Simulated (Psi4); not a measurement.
**TPSS/def2-SVP (core potential) run of WCl4O (SMILES O=[W](Cl)(Cl)(Cl)Cl)**

What is the vertical ionisation energy of WCl4O at TPSS/def2-SVP (core potential)? 

The calculation is run with Psi4 1.11.

## (1) The system as given

WCl4O has 6 atoms, charge 0, and is taken as a singlet. SMILES: `O=[W](Cl)(Cl)(Cl)Cl`. Geometry: relaxed at PBE0-D4/def2-TZVP.

Bond lengths: O1–W2 1.668 Å, W2–Cl3 2.287 Å, W2–Cl4 2.287 Å, W2–Cl5 2.287 Å, W2–Cl6 2.287 Å. Angles: O1–W2–Cl3 104.0°, O1–W2–Cl4 103.9°, O1–W2–Cl5 103.9°, O1–W2–Cl6 103.9°, Cl3–W2–Cl4 152.1°, Cl3–W2–Cl5 86.7°, Cl3–W2–Cl6 86.7°, Cl4–W2–Cl5 86.7°, Cl4–W2–Cl6 86.7°, Cl5–W2–Cl6 152.1°.

## (2) Energy and gradient at TPSS/def2-SVP (core potential)

input.dat reads:

```
memory 2.2 GB

molecule {
  O     -0.010050    -1.747150     0.186510
  W     -0.000510    -0.089070     0.009510
  Cl     1.915280     0.567920     1.072290
  Cl    -1.910010     0.350500    -1.170330
  Cl     1.129180     0.249450    -1.950250
  Cl    -1.123900     0.668360     1.852270
  units angstrom
  symmetry c1
}

set {
  reference rks
  puream true
  e_convergence 1e-09
  d_convergence 1e-08
  scf_type pk
  dft_radial_points 99
  dft_spherical_points 590
}

result, w = gradient("tpss/def2-SVP", return_wfn=True)
oeprop(w, "LOWDIN_CHARGES", "DIPOLE", "WIBERG_LOWDIN_INDICES")
```

Launch:

```sh
$ psi4 input.dat output.dat -n 1
```

output.dat:

```text
Psi4 1.11 release

gradient() will perform analytic gradient computation.

   => Loading Basis Set <=

    Name: DEF2-SVP
    Role: ORBITAL
    Keyword: BASIS

    !!!  WARNING: ECP capability is in beta. Please check occupations closely.  !!!

         ---------------------------------------------------------
                                   SCF
                              RKS Reference
                        1 Threads,   2098 MiB Core
         ---------------------------------------------------------

  ==> Geometry <==

    Molecular point group: c1
    Full point group: C1

    Geometry (in Angstrom), charge = 0, multiplicity = 1:

       Center              X                  Y                   Z               Mass
    ------------   -----------------  -----------------  -----------------  -----------------
         O           -0.010386522589    -1.805653791328     0.192754487609    15.994914619570
         W           -0.000846522589    -0.147573791328     0.015754487609   183.950930920000
         CL           1.914943477411     0.509416208672     1.078534487609    34.968852682000
         CL          -1.910346522589     0.291996208672    -1.164085512391    34.968852682000
         CL           1.128843477411     0.190946208672    -1.944005512391    34.968852682000
         CL          -1.124236522589     0.609856208672     1.858514487609    34.968852682000

  Running in c1 symmetry.

  Rotational constants: A =      0.03975  B =      0.03975  C =      0.02446 [cm^-1]
  Rotational constants: A =   1191.63755  B =   1191.56122  C =    733.23634 [MHz]
  Nuclear repulsion =  611.276188558366357

  Charge       = 0
  Multiplicity = 1
  Electrons    = 90
  Nalpha       = 45
  Nbeta        = 45

  ==> Algorithm <==

  SCF Algorithm Type is PK.
  DIIS enabled.
  MOM disabled.
  Fractional occupation disabled.
  Guess Type is SAD.
  Energy threshold   = 1.00e-09
  Density threshold  = 1.00e-08
  Integral threshold = 1.00e-12

  ==> Primary Basis <==

  Basis Set: DEF2-SVP
    Blend: DEF2-SVP
    Number of shells: 50
    Number of basis functions: 118
    Number of Cartesian functions: 128
    Spherical Harmonics?: true
    Max angular momentum: 3

  Core potential: DEF2-SVP
    Number of shells: 4
    Number of ECP primitives: 10
    Number of ECP core electrons: 60
    Max angular momentum: 3

  ==> DFT Potential <==

   => LibXC <=

    Version 7.1.2

   => Composite Functional: TPSS <=

    TPSS Meta-GGA XC Functional

    Deriv               =              1
    GGA                 =           TRUE
    Meta                =           TRUE

    Exchange Hybrid     =          FALSE
    MP2 Hybrid          =          FALSE

   => Exchange Functionals <=

    1.0000   XC_MGGA_X_TPSS

   => Correlation Functionals <=

    1.0000   XC_MGGA_C_TPSS

   => LibXC Density Thresholds  <==

    XC_MGGA_C_TPSS:  1.00E-15
    XC_MGGA_X_TPSS:  1.00E-15

   => Molecular Quadrature <=

    Radial Scheme          =       TREUTLER
    Pruning Scheme         =           NONE
    Nuclear Scheme         =       TREUTLER

    Blocking Scheme        =         OCTREE
    BS radius alpha        =              1
    Pruning alpha          =              1
    Radial Points          =             99
    Spherical Points       =            590
    Total Points           =         332836
    Total Blocks           =           2567
    Max Points             =            256
    Max Functions          =            106
    Weights Tolerance      =       1.00E-15

  ==> Integral Setup <==

  Using in-core PK algorithm.
   Calculation information:
      Number of atoms:                   6
      Number of AO shells:              50
      Number of primitives:            103
      Number of atomic orbitals:       128
      Number of basis functions:       118

      Integral cutoff                 1.00e-12
      Number of threads:                 1

  Performing in-core PK
  Using 49301462 doubles for integral storage.
  We computed 594196 shell quartets total.
  Whereas there are 813450 unique shell quartets.

  ==> DiskJK: Disk-Based J/K Matrices <==

    J tasked:                  Yes
    K tasked:                   No
    wK tasked:                  No
    Memory [MiB]:             1479
    Schwarz Cutoff:          1E-12

  Cached 4.8% of DFT collocation blocks in 0.077 [GiB].

  Minimum eigenvalue in the overlap matrix is 6.9345983011E-03.
  Reciprocal condition number of the overlap matrix is 1.6674385491E-03.
    Using symmetric orthogonalization.

  ==> Pre-Iterations <==

  SCF Guess: Superposition of Atomic Densities via on-the-fly atomic UHF (no occupation information).

   -------------------------
    Irrep   Nso     Nmo
   -------------------------
     A        118     118
   -------------------------
    Total     118     118
   -------------------------

  ==> Iterations <==

                        Total Energy        Delta E     RMS |[F,P]|

   @RKS iter SAD: -1982.28015966513226   -1.98228e+03   0.00000e+00
   @RKS iter   1: -1982.08450604346558    1.95654e-01   1.07369e-02 DIIS/ADIIS
   @RKS iter   2: -1971.56070962695594    1.05238e+01   3.37428e-02 DIIS/ADIIS
   @RKS iter   3: -1982.70811744665343   -1.11474e+01   4.32462e-03 DIIS/ADIIS
   @RKS iter   4: -1982.54823240083419    1.59885e-01   6.61421e-03 DIIS/ADIIS
   @RKS iter   5: -1982.83647383154380   -2.88241e-01   7.97838e-04 DIIS/ADIIS
   @RKS iter   6: -1982.83710764491889   -6.33813e-04   8.04690e-04 DIIS/ADIIS
   @RKS iter   7: -1982.83976479483999   -2.65715e-03   4.55714e-04 DIIS/ADIIS
   @RKS iter   8: -1982.84098869805871   -1.22390e-03   1.38324e-04 DIIS/ADIIS
   @RKS iter   9: -1982.84107059240978   -8.18944e-05   7.19115e-05 DIIS
   @RKS iter  10: -1982.84109900059229   -2.84082e-05   7.91932e-06 DIIS
   @RKS iter  11: -1982.84109939581822   -3.95226e-07   1.77807e-06 DIIS
   @RKS iter  12: -1982.84109942345049   -2.76323e-08   6.58050e-07 DIIS
   @RKS iter  13: -1982.84109942739997   -3.94948e-09   1.15192e-07 DIIS
   @RKS iter  14: -1982.84109942749615   -9.61791e-11   2.14797e-08 DIIS
   @RKS iter  15: -1982.84109942750001   -3.86535e-12   1.08477e-08 DIIS
   @RKS iter  16: -1982.84109942749956    4.54747e-13   4.60478e-09 DIIS
  Energy and wave function converged.

  ==> Post-Iterations <==

   Electrons on quadrature grid:
      Ntotal   =   90.0000012402 ; deviation = 1.240e-06

    Orbital Energies [Eh]
    ---------------------

    Doubly Occupied:

       1A   -101.000494     2A   -101.000479     3A   -101.000466
       4A   -101.000460     5A    -18.984200     6A     -9.275128
       7A     -9.275119     8A     -9.275117     9A     -9.275113
      10A     -7.057942    11A     -7.057918    12A     -7.057912
      13A     -7.057907    14A     -7.053463    15A     -7.053450
      16A     -7.053445    17A     -7.053440    18A     -7.053243
      19A     -7.053239    20A     -7.053237    21A     -7.053234
      22A     -3.020337    23A     -1.709121    24A     -1.694097
      25A     -1.694097    26A     -0.914432    27A     -0.803793
      28A     -0.781148    29A     -0.777465    30A     -0.777458
      31A     -0.434064    32A     -0.431907    33A     -0.431906
      34A     -0.421703    35A     -0.416291    36A     -0.405616
      37A     -0.365290    38A     -0.365288    39A     -0.342654
      40A     -0.323188    41A     -0.323182    42A     -0.312665
      43A     -0.312145    44A     -0.312140    45A     -0.285831

    Virtual:

      46A     -0.205184    47A     -0.138487    48A     -0.138474
      49A     -0.077602    50A     -0.074762    51A      0.001029
      52A      0.053698    53A      0.054853    54A      0.054856
      55A      0.098640    56A      0.233984    57A      0.233991
      58A      0.258065    59A      0.261755    60A      0.264729
      61A      0.432399    62A      0.432400    63A      0.486784
      64A      0.516184    65A      0.516195    66A      0.551835
      67A      0.622527    68A      0.624243    69A      0.635588
      70A      0.642157    71A      0.642171    72A      0.652453
      73A      0.652482    74A      0.664346    75A      0.691158
      76A      0.691159    77A      0.698346    78A      0.699746
      79A      0.707389    80A      0.707391    81A      0.709081
      82A      0.719729    83A      0.742710    84A      0.746046
      85A      0.771015    86A      0.771032    87A      0.836723
      88A      0.852694    89A      0.887033    90A      0.887058
      91A      0.915616    92A      0.956623    93A      0.968128
      94A      0.968131    95A      0.988680    96A      1.015747
      97A      1.076802    98A      1.076814    99A      1.117294
     100A      1.117309   101A      1.136521   102A      1.149571
     103A      1.204383   104A      1.204396   105A      1.240998
     106A      1.293131   107A      1.381656   108A      1.465874
     109A      1.594721   110A      1.642735   111A      1.642806
     112A      2.527748   113A      2.572704   114A      2.772159
     115A      2.772161   116A      3.147430   117A     68.038493
     118A    575.944921

    Final Occupation by Irrep:
              A
    DOCC [    45 ]
    NA   [    45 ]
    NB   [    45 ]

  @RKS Final Energy: -1982.84109942749956

   => Energetics <=

    Nuclear Repulsion Energy =            611.2761885583663570
    One-Electron Energy =               -3975.4550923045485433
    Two-Electron Energy =                1510.6073159039997336
    DFT Exchange-Correlation Energy =    -129.2695115853170762
    Empirical Dispersion Energy =           0.0000000000000000
    VV10 Nonlocal Energy =                  0.0000000000000000
    Total Energy =                      -1982.8410994274995574

Computation Completed

Properties will be evaluated at   0.000000,   0.000000,   0.000000 [a0]

Properties computed using the SCF density matrix

 Multipole Moments:

 ------------------------------------------------------------------------------------
     Multipole            Electronic (a.u.)      Nuclear  (a.u.)        Total (a.u.)
 ------------------------------------------------------------------------------------

 L = 1.  Multiply by 2.5417464519 to convert [e a0] to [Debye]
 Dipole X            :         -0.1149565            0.1162616            0.0013050
 Dipole Y            :        -20.0481381           20.2699371            0.2217990
 Dipole Z            :          2.1402808           -2.1639558           -0.0236751
 Magnitude           :                                                    0.2230628

 ------------------------------------------------------------------------------------

	total time  =         82 seconds =       1.37 minutes

         ------------------------------------------------------------
                                   SCF GRAD
         ------------------------------------------------------------

  ==> Geometry <==

    Molecular point group: c1
    Full point group: C1

    Geometry (in Angstrom), charge = 0, multiplicity = 1:

       Center              X                  Y                   Z               Mass
    ------------   -----------------  -----------------  -----------------  -----------------
         O           -0.010386522589    -1.805653791328     0.192754487609    15.994914619570
         W           -0.000846522589    -0.147573791328     0.015754487609   183.950930920000
         CL           1.914943477411     0.509416208672     1.078534487609    34.968852682000
         CL          -1.910346522589     0.291996208672    -1.164085512391    34.968852682000
         CL           1.128843477411     0.190946208672    -1.944005512391    34.968852682000
         CL          -1.124236522589     0.609856208672     1.858514487609    34.968852682000

  Nuclear repulsion =  611.276188558366357

  ==> Basis Set <==

  Basis Set: DEF2-SVP
    Blend: DEF2-SVP
    Number of shells: 50
    Number of basis functions: 118
    Number of Cartesian functions: 128
    Spherical Harmonics?: true
    Max angular momentum: 3

  Core potential: DEF2-SVP
    Number of shells: 4
    Number of ECP primitives: 10
    Number of ECP core electrons: 60
    Max angular momentum: 3

  ==> DirectJKGrad: Integral-Direct SCF Gradients <==

    Gradient:                    1
    J tasked:                  Yes
    K tasked:                   No
    wK tasked:                  No
    Integrals threads:           1
    Schwarz Cutoff:          1E-12

  ==> DFT Potential <==

   => LibXC <=

    Version 7.1.2

   => Composite Functional: TPSS <=

    TPSS Meta-GGA XC Functional

    Deriv               =              1
    GGA                 =           TRUE
    Meta                =           TRUE

    Exchange Hybrid     =          FALSE
    MP2 Hybrid          =          FALSE

   => Exchange Functionals <=

    1.0000   XC_MGGA_X_TPSS

   => Correlation Functionals <=

    1.0000   XC_MGGA_C_TPSS

   => LibXC Density Thresholds  <==

    XC_MGGA_C_TPSS:  1.00E-15
    XC_MGGA_X_TPSS:  1.00E-15

   => Molecular Quadrature <=

    Radial Scheme          =       TREUTLER
    Pruning Scheme         =           NONE
    Nuclear Scheme         =       TREUTLER

    Blocking Scheme        =         OCTREE
    BS radius alpha        =              1
    Pruning alpha          =              1
    Radial Points          =             99
    Spherical Points       =            590
    Total Points           =         332836
    Total Blocks           =           2567
    Max Points             =            256
    Max Functions          =            106
    Weights Tolerance      =       1.00E-15

  -Total Gradient:
     Atom            X                  Y                   Z
    ------   -----------------  -----------------  -----------------
       1        0.000194825247     0.033921283383    -0.003621993819
       2       -0.000136914905    -0.024375233831     0.002603613177
       3       -0.011168515494    -0.003013934828    -0.006282907335
       4        0.011138057102    -0.001746395453     0.006789902565
       5       -0.006579837383    -0.001158303859     0.011339874603
       6        0.006552528093    -0.003600116004    -0.010831396419

	total time  =         21 seconds =       0.35 minutes

Properties will be evaluated at   0.000000,   0.000000,   0.000000 [a0]
OEProp: No title given, name of density matrix used for the following properties is 'SCF density'

 Multipole Moments:

 ------------------------------------------------------------------------------------
     Multipole            Electronic (a.u.)      Nuclear  (a.u.)        Total (a.u.)
 ------------------------------------------------------------------------------------

 L = 1.  Multiply by 2.5417464519 to convert [e a0] to [Debye]
 Dipole X            :         -0.1149565            0.1162616            0.0013050
 Dipole Y            :        -20.0481381           20.2699371            0.2217990
 Dipole Z            :          2.1402808           -2.1639558           -0.0236751
 Magnitude           :                                                    0.2230628

 ------------------------------------------------------------------------------------
  Lowdin Charges: (a.u.)
   Center  Symbol    Alpha    Beta     Spin     Total
       1     O     4.00441  4.00441  0.00000 -0.00882
       2     W     7.31066  7.31066  0.00000 -0.62132
       3    CL     8.42123  8.42123  0.00000  0.15754
       4    CL     8.42123  8.42123  0.00000  0.15753
       5    CL     8.42123  8.42123  0.00000  0.15753
       6    CL     8.42124  8.42124  0.00000  0.15753

  Total alpha = 45.00000, Total beta = 45.00000, Total charge =  0.00000

  Wiberg Bond Indices using Orthogonal Lowdin Orbitals:

  Irrep: 1 Size: 6 x 6

                 1                   2                   3                   4                   5

    1     0.00000000000000     2.64458369012117     0.09685520618935     0.09685453565258     0.09685109634224
    2     2.64458369012117     0.00000000000000     1.60591581952441     1.60590300552610     1.60588656074077
    3     0.09685520618935     1.60591581952441     0.00000000000000     0.11541040424823     0.07798437494705
    4     0.09685453565258     1.60590300552610     0.11541040424823     0.00000000000000     0.07798385659234
    5     0.09685109634224     1.60588656074077     0.07798437494705     0.07798385659234     0.00000000000000
    6     0.09685058402113     1.60588156244964     0.07798418883580     0.07798363641553     0.11543358081589

                 6

    1     0.09685058402113
    2     1.60588156244964
    3     0.07798418883580
    4     0.07798363641553
    5     0.11543358081589
    6     0.00000000000000

  Atomic Valences:

 #  #
 Irrep: 1
      1:    3.031995112326466
      2:    9.068170638362098
      3:    1.974149993744839
      4:    1.974135438434779
      5:    1.974139469438292
      6:    1.974133552537986

    Psi4 run time: 0:01:43.08
```

Wall time 1.7 min (1 thread of Intel Xeon Platinum 8259CL at 2.50GHz (Skylake/Cascade Lake), shared host); peak memory 0.68 GiB.

(Part 1 of 2 ends here.)
